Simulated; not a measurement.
# BaSrO2: the cost of one run

Computed with an electronic-structure code (DFT PBE, scalar-relativistic, plane waves, PAW, unless a step's input says otherwise).

### Step 1. Starting point

The structure is hexagonal, space group P6/mmm (No. 191). Conventional cell: a = 3.948 Å, b = 3.948 Å, c = 6.918 Å, α = 90.00°, β = 90.00°, γ = 120.00°. Around Ba (site symmetry 6/mmm) lie 2 Sr at 3.46 Å and 6 Ba at 3.95 Å. Around Sr (site symmetry 6/mmm) lie 6 O at 2.28 Å. O (site symmetry -6m2) is surrounded by 3 Sr at 2.28 Å and 3 O at 2.28 Å.

Structure file:

```cif
data_structure
_symmetry_space_group_name_H-M 'P6/mmm'
_symmetry_Int_Tables_number 191
_cell_length_a 3.9478
_cell_length_b 3.9478
_cell_length_c 6.9182
_cell_angle_alpha 90.000
_cell_angle_beta 90.000
_cell_angle_gamma 120.000
_cell_volume 93.37
loop_
_atom_site_label
_atom_site_type_symbol
_atom_site_symmetry_multiplicity
_atom_site_Wyckoff_symbol
_atom_site_fract_x
_atom_site_fract_y
_atom_site_fract_z
_atom_site_occupancy
Ba1 Ba 1 b 0.00000 0.00000 0.50000 1
Sr1 Sr 1 a 0.00000 0.00000 0.00000 1
O1 O 2 c 0.33333 0.66667 0.00000 1
```

The cell is invented: random cell by space group and Wyckoff sites (P6/mmm, No. 191). Its size is a rough estimate.

### Step 2. Probe: one point on a coarse mesh

input.yaml reads:

```yaml
crystal:
  lattice:
    - [3.94777895, 0.0, 0.0]
    - [-1.97388947, 3.41887686, 0.0]
    - [0.0, 0.0, 6.91817253]
  atoms:
    - { symbol: Ba, position: [0.0, 0.0, 0.5] }
    - { symbol: Sr, position: [0.0, 0.0, 0.0] }
    - { symbol: O, position: [0.33333333, 0.66666667, 0.0] }
    - { symbol: O, position: [0.66666667, 0.33333333, 0.0] }
basis:
  ecutwfc: 420
kpoints:
  mp_grid: { grid: [6, 6, 4] }
hamiltonian:
  xc: pbe
scf:
  occupations: { method: gaussian, width: 0.1 }
  lower_state_search: "off"
output:
  forces: true
  stress: true
  eigenvalues: true
```

Started as:

```
$ dft run input.yaml --threads 1 --pin off --max-ram 2048MiB --backend cpu --events-out ev --progress --plain --runs-dir out
```

What time and memory should one allow on 1 thread of Arm Neoverse V2, shared host?

About 2.7 s, with a peak of 0.34 GiB.
